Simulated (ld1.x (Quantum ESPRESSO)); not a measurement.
**A PAW potential for gallium, from input to tests**

Task: generate the file, and judge it by its errors in other configurations, its logarithmic derivatives, its ghosts and its cutoff.

Program: ld1.x (Quantum ESPRESSO) 7.5. Reference atom: LDA (PW92), scalar-relativistic, spherical and spin-unpolarised. All values are calculated.

## Step 1: The design

The settings as typed:

* element: gallium (Ga, Z = 31)
* type: PAW
* frozen core: [Ne]
* valence charge: 21
* reference configuration: 3s2 3p6 3d10 4s2 4p1
* partial waves: 3s (bound): rcut 0.85, rcutus 1.05 bohr; 4s (bound): rcut 0.85, rcutus 1.05 bohr; 3p (bound): rcut 0.95, rcutus 1.20 bohr; 4p (bound): rcut 0.95, rcutus 1.20 bohr; 3d (bound): rcut 1.10, rcutus 1.30 bohr; 3d channel at -1.1 Ry: rcut 1.10, rcutus 1.30 bohr
* local potential: all-electron potential smoothed inside 1.00 bohr (lloc = -2)
* core correction: Bessel-smoothed model core inside 1.05 bohr
* augmentation charge: PSQ, inside the norm-conserving radii

An earlier all-electron run gives the scale for the radii.

All-electron outer shells of the reference configuration (LDA (PW92), scalar-relativistic, ld1.x):

```
shell  level (eV)  outermost node (bohr)  outermost maximum (bohr)
   2s    -1260.06                   0.07                      0.18
   2p    -1098.21                      –                      0.15
   3s     -147.44                   0.27                      0.56
   3p      -98.66                   0.24                      0.56
   3d      -19.41                      –                      0.53
   4s       -9.17                   0.81                      1.87
   4p       -2.73                   0.87                      2.53
```

## Step 2: Generation

Contents of Ga.in:

```
 &input
   title='Ga', zed=31., rel=1, dft='PW', iswitch=3,
   config='[Ar] 3d10 4s2 4p1',
   nld=3, rlderiv=1.40, eminld=-13.0, emaxld=5.0, deld=0.04
 /
 &inputp
   pseudotype=3, lpaw=.true., tm=.true., lloc=-2, rcloc=1.00,
   nlcc=.true., new_core_ps=.true., rcore=1.05,
   which_augfun='PSQ', rmatch_augfun_nc=.true.,
   file_pseudopw='Ga.UPF', file_wfcaegen='ae.wfc', file_wfcncgen='nc.wfc', file_beta='beta', file_chi='chi', file_wfcusgen='us.wfc'
 /
6
3S  1  0   2.00   0.00  0.85  1.05  0.0
4S  2  0   2.00   0.00  0.85  1.05  0.0
3P  2  1   6.00   0.00  0.95  1.20  0.0
4P  3  1   1.00   0.00  0.95  1.20  0.0
3D  3  2  10.00   0.00  1.10  1.30  0.0
3D  3  2   0.00  -1.10  1.10  1.30  0.0
 &test
   configts(1)='3s2 3p6 3d10 4s2 4p1'
 /
```

Started as:

```
$ ld1.x < Ga.in > Ga.out
```

What the program wrote to Ga.out (without the banner and most projector matrices):

```text
     Program LD1 v.7.5
     --------------------------- All-electron run ----------------------------

     Ga
     scalar relativistic calculation

     atomic number is 31.00
     dft =PW   lsd =0 sic =0 latt =0  beta=0.20 tr2=1.0E-14
     Exchange-correlation= PW
                           (   1   4   0   0   0   0   0)
     mesh =1205 r(mesh) = 101.09016 a.u. xmin = -7.00 dx = 0.01250
     1 Ry =  13.60569312 eV, c = 137.03599908

     n l     nl                  e(Ry)          e(Ha)          e(eV)
     1 0     1S 1( 2.00)      -750.4709      -375.2355    -10210.6771
     2 0     2S 1( 2.00)       -92.6127       -46.3063     -1260.0596
     2 1     2P 1( 6.00)       -80.7168       -40.3584     -1098.2081
     3 0     3S 1( 2.00)       -10.8363        -5.4181      -147.4352
     3 1     3P 1( 6.00)        -7.2513        -3.6257       -98.6593
     3 2     3D 1(10.00)        -1.4264        -0.7132       -19.4071
     4 0     4S 1( 2.00)        -0.6740        -0.3370        -9.1703
     4 1     4P 1( 1.00)        -0.2009        -0.1004        -2.7331

     final scf error:  1.6E-15 reached in  29 iterations

     Etot =   -3882.243583 Ry,   -1941.121791 Ha,  -52820.614817 eV

     Ekin =    3946.704062 Ry,    1973.352031 Ha,   53697.644309 eV
     Encl =   -9361.625946 Ry,   -4680.812973 Ha, -127371.409759 eV
     Eh   =    1677.888875 Ry,     838.944438 Ha,   22828.841128 eV
     Exc  =    -145.210573 Ry,     -72.605287 Ha,   -1975.690495 eV

     normalization and overlap integrals

     s(1S/1S) =  1.000000  <r> =   0.0487  <r2> =    0.0032  r(max) =   0.0319
     s(2S/2S) =  1.000000  <r> =   0.2182  <r2> =    0.0562  r(max) =   0.1833
     s(2P/2P) =  1.000000  <r> =   0.1909  <r2> =    0.0447  r(max) =   0.1464
     s(3S/3S) =  1.000000  <r> =   0.6531  <r2> =    0.4929  r(max) =   0.5647
     s(3P/3P) =  1.000000  <r> =   0.6800  <r2> =    0.5460  r(max) =   0.5647
     s(3D/3D) =  1.000000  <r> =   0.8111  <r2> =    0.8645  r(max) =   0.5305
     s(4S/4S) =  1.000000  <r> =   2.3302  <r2> =    6.3244  r(max) =   1.8748
     s(4P/4P) =  1.000000  <r> =   3.3751  <r2> =   13.7520  r(max) =   2.5307

     ------------------------ End of All-electron run ------------------------

     --------------------- Generating PAW atomic setup --------------------

      Generating local potential from pseudized AE potential:
      Matching radius rcloc =   1.0000
      Enforcing V''(0)=0 (lloc=-2)

      Local pseudo, rcloc= 0.991 Estimated cut-off energy=    32.22 Ry

      Computing core charge for nlcc:

       r > 1.05 : true rho core
      Core charge pseudized with two Bessel functions
      Integrated core pseudo-charge :   0.00
      Wfc-us  3S rcutus= 1.042  Estimated cut-off energy=    49.41 Ry
      Wfc-us  4S rcutus= 1.042  Estimated cut-off energy=   100.04 Ry
      Wfc-us  3P rcutus= 1.210  Estimated cut-off energy=    58.20 Ry
      Wfc-us  4P rcutus= 1.210  Estimated cut-off energy=   110.13 Ry
      Wfc-us  3D rcutus= 1.305  Estimated cut-off energy=    69.00 Ry
      Wfc-us  3D rcutus= 1.305  Estimated cut-off energy=    72.74 Ry

     Required augmentation: PSQ   radius:    1.300000

     Q pseudized with Bessel functions
     Expected ecutrho=     500.4782 due to l1=  0   l2=  2

     Estimated PAW energy = -612.453065 Ryd

     The PAW screened D coefficients
     0.79724     1.07572     0.00000     0.00000     0.00000     0.00000
     1.07572     0.15211     0.00000     0.00000     0.00000     0.00000
     0.00000     0.00000    -5.90292    -0.64211     0.00000     0.00000
     0.00000     0.00000    -0.64211    -0.95209     0.00000     0.00000
     0.00000     0.00000     0.00000     0.00000    -2.70819    -1.43871
     0.00000     0.00000     0.00000     0.00000    -1.43871    -0.76249

     The PAW descreened D coefficients (US)
    -4.91460    -2.18066     0.00000     0.00000     0.00000     0.00000
    -2.18066    -1.45525     0.00000     0.00000     0.00000     0.00000
     0.00000     0.00000     0.02952    -1.58859     0.00000     0.00000
     0.00000     0.00000    -1.58859   -10.75736     0.00000     0.00000
     0.00000     0.00000     0.00000     0.00000     4.99504     2.87195
     0.00000     0.00000     0.00000     0.00000     2.87195     1.64601

     ------------------- End of pseudopotential generation -------------------

     [... the all-electron block is printed once more ...]


     Computing logarithmic derivative in   1.39764
     Computing logarithmic derivative in   1.39764
     Computing the partial wave expansion
     R is outside the sphere for l=    0 j= 0.00
     R is outside the sphere for l=    0 j= 0.00
     R is outside the sphere for l=    1 j= 0.00
     R is outside the sphere for l=    1 j= 0.00
     R is outside the sphere for l=    2 j= 0.00
     R is outside the sphere for l=    2 j= 0.00

     ---------------------- Testing the pseudopotential ----------------------

     Ga
     scalar relativistic calculation

     atomic number is 31.00   valence charge is 21.00
     dft = SLA  PW   NOGX NOGC   lsd =0 sic =0 latt =0  beta=0.20 tr2=1.0E-14
     mesh =1205 r(mesh) = 101.09016 xmin = -7.00 dx = 0.01250

     n l     nl             e AE (Ry)        e PS (Ry)    De AE-PS (Ry)
     1 0     3S   1( 2.00)      -10.83629      -10.83605       -0.00023
     2 1     3P   1( 6.00)       -7.25132       -7.25110       -0.00022
     3 2     3D   1(10.00)       -1.42640       -1.42620       -0.00020
     2 0     4S   1( 2.00)       -0.67400       -0.67392       -0.00009
     3 1     4P   1( 1.00)       -0.20088       -0.20092        0.00004

     eps = 6.2E-15  iter = 14

     Etot =   -3882.243583 Ry,   -1941.121791 Ha,  -52820.614817 eV
     Etotps =  -612.453025 Ry,    -306.226513 Ha,   -8332.847914 eV

     Ekin =     573.181837 Ry,     286.590918 Ha,    7798.536175 eV
     Encl =   -1492.000496 Ry,    -746.000248 Ha,  -20299.700894 eV
     Ehrt =     451.576609 Ry,     225.788305 Ha,    6144.012770 eV
     Ecxc =    -145.210975 Ry,     -72.605488 Ha,   -1975.695965 eV
     (Ecc =      -0.000443 Ry,      -0.000221 Ha,      -0.006021 eV)

     ---------------------- End of pseudopotential test ----------------------
```

Wall time 1.2 s (1 thread of Neoverse-V2, shared host). (Generation and the later configuration tests together.)

Partial waves on a coarse radial grid (AE all-electron, PS pseudo):

```tsv
r (bohr)	3d AE	3d PS	4s AE	4s PS
0.065	0.0542	0.0013	0.0094	-0.1678
0.130	0.2445	0.0101	0.1873	-0.3200
0.195	0.4904	0.0329	0.1473	-0.4431
0.260	0.7178	0.0739	-0.0012	-0.5276
0.325	0.8930	0.1347	-0.1541	-0.5684
0.390	1.0092	0.2138	-0.2622	-0.5659
0.455	1.0728	0.3069	-0.3134	-0.5249
0.520	1.0947	0.4075	-0.3134	-0.4534
0.585	1.0863	0.5077	-0.2745	-0.3611
0.650	1.0572	0.5996	-0.2090	-0.2576
0.715	1.0150	0.6760	-0.1275	-0.1509
0.780	0.9650	0.7317	-0.0381	-0.0470
0.845	0.9109	0.7637	0.0532	0.0512
0.910	0.8554	0.7722	0.1426	0.1426
0.975	0.8002	0.7595	0.2272	0.2273
1.040	0.7463	0.7303	0.3056	0.3056
1.105	0.6945	0.6902	0.3767	0.3767
1.170	0.6452	0.6447	0.4401	0.4401
1.235	0.5986	0.5987	0.4959	0.4959
1.300	0.5548	0.5548	0.5442	0.5442
1.365	0.5138	0.5138	0.5854	0.5854
1.430	0.4756	0.4756	0.6199	0.6199
1.495	0.4399	0.4399	0.6482	0.6482
1.560	0.4069	0.4069	0.6708	0.6708
1.625	0.3762	0.3762	0.6882	0.6882
1.690	0.3477	0.3477	0.7010	0.7010
```

## Step 3: Configuration tests

Contents of Ga.test.in:

```
 &input
   title='Ga', zed=31., rel=1, dft='PW', iswitch=2,
   config='[Ar] 3d10 4s2 4p1'
 /
 &test
   file_pseudo='Ga.UPF', nconf=10,
   configts(1)='3s2 3p6 3d10 4s2 4p1',
   configts(2)='3s2 3p6 3d10 4s2 4p0',
   configts(3)='3s2 3p6 3d10 4s1 4p0',
   configts(4)='3s2 3p6 3d10 4s0 4p0',
   configts(5)='3s2 3p6 3d10 4s0 4p3',
   configts(6)='3s1 3p6 3d10 4s2 4p1',
   configts(7)='3s2 3p5 3d10 4s2 4p1',
   configts(8)='3s2 3p6 3d9 4s2 4p1',
   configts(9)='3s2 3p6 3d10 4s2 4p1', lsdts(9)=1,
   configts(10)='3s2 3p6 3d10 4s1 4p0', lsdts(10)=1
 /
```

Started as:

```
$ ld1.x < Ga.test.in > Ga.test.out
```

Ga.test.out, the pseudopotential blocks:

```text
     ---------------------- Testing the pseudopotential ----------------------

     Ga
     scalar relativistic calculation

     atomic number is 31.00   valence charge is 21.00
     dft =SLA  PW   NOGX NOGC   lsd =0 sic =0 latt =0  beta=0.20 tr2=1.0E-14
     mesh =1205 r(mesh) = 101.09016 xmin = -7.00 dx = 0.01250

     n l     nl             e AE (Ry)        e PS (Ry)    De AE-PS (Ry)
     1 0     3S   1( 2.00)      -10.83629      -10.83605       -0.00023
     2 1     3P   1( 6.00)       -7.25132       -7.25110       -0.00022
     3 2     3D   1(10.00)       -1.42640       -1.42620       -0.00020
     2 0     4S   1( 2.00)       -0.67400       -0.67392       -0.00009
     3 1     4P   1( 1.00)       -0.20088       -0.20092        0.00004

     eps = 6.3E-15  iter = 14

     Etot =   -3882.243583 Ry,   -1941.121791 Ha,  -52820.614817 eV
     Etotps =  -612.453025 Ry,    -306.226513 Ha,   -8332.847914 eV

     Ekin =     573.181837 Ry,     286.590918 Ha,    7798.536175 eV
     Encl =   -1492.000496 Ry,    -746.000248 Ha,  -20299.700894 eV
     Ehrt =     451.576609 Ry,     225.788305 Ha,    6144.012770 eV
     Ecxc =    -145.210975 Ry,     -72.605488 Ha,   -1975.695965 eV
     (Ecc =      -0.000443 Ry,      -0.000221 Ha,      -0.006021 eV)

     ---------------------- End of pseudopotential test ----------------------

     ---------------------- Testing the pseudopotential ----------------------

     Ga
     scalar relativistic calculation

     atomic number is 31.00   valence charge is 21.00
     dft =SLA  PW   NOGX NOGC   lsd =0 sic =0 latt =0  beta=0.20 tr2=1.0E-14
     mesh =1205 r(mesh) = 101.09016 xmin = -7.00 dx = 0.01250

     n l     nl             e AE (Ry)        e PS (Ry)    De AE-PS (Ry)
     1 0     3S   1( 2.00)      -11.45142      -11.45219        0.00078
     2 1     3P   1( 6.00)       -7.86666       -7.86685        0.00019
     3 2     3D   1(10.00)       -2.04010       -2.04047        0.00037
     2 0     4S   1( 2.00)       -1.22402       -1.22427        0.00025
     3 1     4P   1( 0.00)       -0.68347       -0.66737       -0.01610  !

     eps = 9.8E-16  iter = 17

     Etot =   -3881.811222 Ry,   -1940.905611 Ha,  -52814.732244 eV
     Etotps =  -612.026757 Ry,    -306.013378 Ha,   -8327.048235 eV
     dEtot_ae =       0.432361 Ry
     dEtot_ps =       0.426269 Ry,   Delta E=       0.006093 Ry

     Ekin =     572.038362 Ry,     286.019181 Ha,    7782.978402 eV
     Encl =   -1478.313617 Ry,    -739.156809 Ha,  -20113.481414 eV
     Ehrt =     439.069759 Ry,     219.534880 Ha,    5973.848405 eV
     Ecxc =    -144.821261 Ry,     -72.410630 Ha,   -1970.393628 eV
     (Ecc =      -0.000443 Ry,      -0.000221 Ha,      -0.006021 eV)

     ---------------------- End of pseudopotential test ----------------------

     ---------------------- Testing the pseudopotential ----------------------

     Ga
     scalar relativistic calculation

     atomic number is 31.00   valence charge is 21.00
     dft =SLA  PW   NOGX NOGC   lsd =0 sic =0 latt =0  beta=0.20 tr2=1.0E-14
     mesh =1205 r(mesh) = 101.09016 xmin = -7.00 dx = 0.01250

     n l     nl             e AE (Ry)        e PS (Ry)    De AE-PS (Ry)
     1 0     3S   1( 2.00)      -12.34122      -12.34197        0.00075
     2 1     3P   1( 6.00)       -8.75625       -8.75640        0.00015
     3 2     3D   1(10.00)       -2.92098       -2.92123        0.00025
     2 0     4S   1( 1.00)       -1.94570       -1.94602        0.00033
     3 1     4P   1( 0.00)       -1.32541       -1.30297       -0.02244  !

     eps = 2.5E-15  iter = 15

     Etot =   -3880.231156 Ry,   -1940.115578 Ha,  -52793.234354 eV
     Etotps =  -610.446236 Ry,    -305.223118 Ha,   -8305.544158 eV
     dEtot_ae =       2.012427 Ry
     dEtot_ps =       2.006789 Ry,   Delta E=       0.005638 Ry

     Ekin =     570.462084 Ry,     285.231042 Ha,    7761.532058 eV
     Encl =   -1458.568867 Ry,    -729.284434 Ha,  -19844.840409 eV
     Ehrt =     421.889589 Ry,     210.944794 Ha,    5740.100278 eV
     Ecxc =    -144.229042 Ry,     -72.114521 Ha,   -1962.336084 eV
     (Ecc =      -0.000443 Ry,      -0.000221 Ha,      -0.006021 eV)

     ---------------------- End of pseudopotential test ----------------------

     ---------------------- Testing the pseudopotential ----------------------

     Ga
     scalar relativistic calculation

     atomic number is 31.00   valence charge is 21.00
     dft =SLA  PW   NOGX NOGC   lsd =0 sic =0 latt =0  beta=0.20 tr2=1.0E-14
     mesh =1205 r(mesh) = 101.09016 xmin = -7.00 dx = 0.01250

     n l     nl             e AE (Ry)        e PS (Ry)    De AE-PS (Ry)
     1 0     3S   1( 2.00)      -13.31819      -13.31878        0.00059
     2 1     3P   1( 6.00)       -9.73257       -9.73254       -0.00003
     3 2     3D   1(10.00)       -3.88444       -3.88439       -0.00005
     2 0     4S   1( 0.00)       -2.69761       -2.69794        0.00032
     3 1     4P   1( 0.00)       -1.99689       -1.96783       -0.02906  !

     eps = 6.2E-15  iter = 14

     Etot =   -3877.908883 Ry,   -1938.954442 Ha,  -52761.638227 eV
     Etotps =  -608.123397 Ry,    -304.061699 Ha,   -8273.940322 eV
     dEtot_ae =       4.334699 Ry
     dEtot_ps =       4.329628 Ry,   Delta E=       0.005071 Ry

     Ekin =     568.121558 Ry,     284.060779 Ha,    7729.687574 eV
     Encl =   -1436.503734 Ry,    -718.251867 Ha,  -19544.628978 eV
     Ehrt =     403.894058 Ry,     201.947029 Ha,    5495.258607 eV
     Ecxc =    -143.635279 Ry,     -71.817639 Ha,   -1954.257524 eV
     (Ecc =      -0.000443 Ry,      -0.000221 Ha,      -0.006021 eV)

     ---------------------- End of pseudopotential test ----------------------
```

6 tests gave no usable energy difference (3s2 3p6 3d10 4s0 4p3; 3s1 3p6 3d10 4s2 4p1; 3s2 3p5 3d10 4s2 4p1; 3s2 3p6 3d9 4s2 4p1); the test run stopped with "negative rho".

The tests as a table, with energies relative to 3s2 3p6 3d10 4s2 4p1.

| valence configuration | charge | ΔE all-electron (eV) | error AE − PS (meV) |
| --- | --- | --- | --- |
| 3s2 3p6 3d10 4s2 4p0 | +1 | 5.883 | +83 |
| 3s2 3p6 3d10 4s1 4p0 | +2 | 27.380 | +77 |
| 3s2 3p6 3d10 4s0 4p0 | +3 | 58.977 | +69 |

## Step 4: Logarithmic derivatives

Taken from the files of the generation run. The phase is arctan(r·u′/u) with u = r·R, unwrapped, with energies in Ry. A pole is an energy at which the radial function vanishes at the test radius. The pseudo phase is shifted by a multiple of π to meet the all-electron one at the reference energy. Levels narrower than the energy grid can be missing from the poles. The last column is the largest difference on the grid between −1 and +1 Ry.

| channel | radius (bohr) | reference (Ry) | poles AE | poles PS | window around the reference with phases within 0.05 rad (Ry) | largest difference near zero (rad) |
| --- | --- | --- | --- | --- | --- | --- |
| s | 1.40 | -0.67 | -10.49 | -10.49 | the whole range | 0.001 |
| p | 1.40 | -0.20 | -6.75 | -6.75 | the whole range | 0.001 |
| d | 1.40 | -1.43 | -0.50 | -0.50 | the whole range | 0.001 |

Phases (rad) along the scan:

```tsv
E (Ry)	s AE	s PS	d AE	d PS
-13.00	1.285	1.285	1.372	1.372
-12.04	1.193	1.193	1.364	1.364
-11.08	-0.555	-0.555	1.354	1.355
-10.12	-1.658	-1.658	1.344	1.344
-9.16	-1.743	-1.743	1.331	1.331
-8.20	-1.783	-1.783	1.316	1.316
-7.24	-1.813	-1.813	1.297	1.297
-6.28	-1.843	-1.843	1.272	1.272
-5.32	-1.875	-1.875	1.238	1.238
-4.36	-1.913	-1.914	1.184	1.184
-3.40	-1.962	-1.962	1.079	1.078
-2.44	-2.027	-2.027	0.742	0.741
-1.48	-2.121	-2.121	-0.953	-0.953
-0.52	-2.267	-2.267	-1.565	-1.565
0.44	-2.515	-2.515	-1.722	-1.723
1.40	-2.941	-2.943	-1.815	-1.816
2.36	-3.507	-3.512	-1.899	-1.899
3.32	-3.953	-3.959	-1.997	-1.998
4.28	-4.215	-4.221	-2.137	-2.137
```

## Step 5: Cutoff and ghost test in a Bessel basis

This step uses the generator's waves and projectors in a separate script. Basis: spherical Bessel functions vanishing at 20 bohr, q² up to the cutoff; potential fixed at the reference.

All-electron valence levels (Ry): 3s -10.8363, 4s -0.6740, 3p -7.2513, 4p -0.2009, 3d -1.4264. The lowest levels of each channel (Ry) by cutoff; the last column sums, over occupied levels, occupation times the distance from the level at 400 Ry. A positive value is a state of the box, at any cutoff.

```tsv
cutoff (Ry)	s #1	s #2	p #1	p #2	d #1	f #1	Σ f·Δε (mRy)
8	-8.2329	-0.3825	-3.8014	-0.0580	0.0491	0.1046	41387.3
15	-9.8910	-0.5162	-6.1493	-0.1070	0.0467	0.1046	23643.7
21	-10.4935	-0.5820	-6.7622	-0.1255	-0.0879	0.1046	17264.8
35	-10.7902	-0.6325	-7.1979	-0.1479	-1.1358	0.1046	3454.6
45	-10.8277	-0.6495	-7.2403	-0.1566	-1.3732	0.1046	708.6
60	-10.8354	-0.6655	-7.2500	-0.1712	-1.4245	0.1046	75.7
80	-10.8356	-0.6727	-7.2505	-0.1963	-1.4255	0.1046	22.9
100	-10.8362	-0.6738	-7.2512	-0.2002	-1.4262	0.1046	4.4
110	-10.8362	-0.6738	-7.2512	-0.2002	-1.4263	0.1046	2.9
140	-10.8363	-0.6739	-7.2513	-0.2007	-1.4263	0.1046	1.5
160	-10.8363	-0.6740	-7.2513	-0.2008	-1.4264	0.1046	0.6
200	-10.8363	-0.6740	-7.2513	-0.2008	-1.4264	0.1046	0.4
400	-10.8363	-0.6740	-7.2513	-0.2009	-1.4264	0.1046	0.0
```

The sum stays within 10 mRy from 100 Ry and within 1 mRy from 160 Ry. The sum leaves out empty levels, which can need more. Ghost test: no level below the all-electron spectrum of its channel (s, p, d, f tested).

## Step 6: Summary of results

```
                                                quantity                                                 value
               cutoffs for 10 and 1 mRy, occupied levels                                     100 Ry and 160 Ry
                                            bound ghosts                                            none found
                            largest test error (AE − PS)  +83 meV, for 3s2 3p6 3d10 4s2 4p0 (6 tests unsolved)
largest phase difference near zero energy, channels read                                             0.001 rad
         lowest eigenvalue of the overlap (Bessel basis)                                             0.099 (p)
               density cutoff estimated by the generator                                                500 Ry
```

In words: By total energies transferability is fair where solved: the largest error is 83 meV on 5.9 eV, for 3s2 3p6 3d10 4s2 4p0. The test run broke off, so the later configurations were never tried; the verdict rests on few tests. It counts as hard, with 100 Ry needed at the looser tolerance. It is free of bound ghosts as far as tested. Near zero energy the phases of the channels with partial waves agree within 0.001 rad.
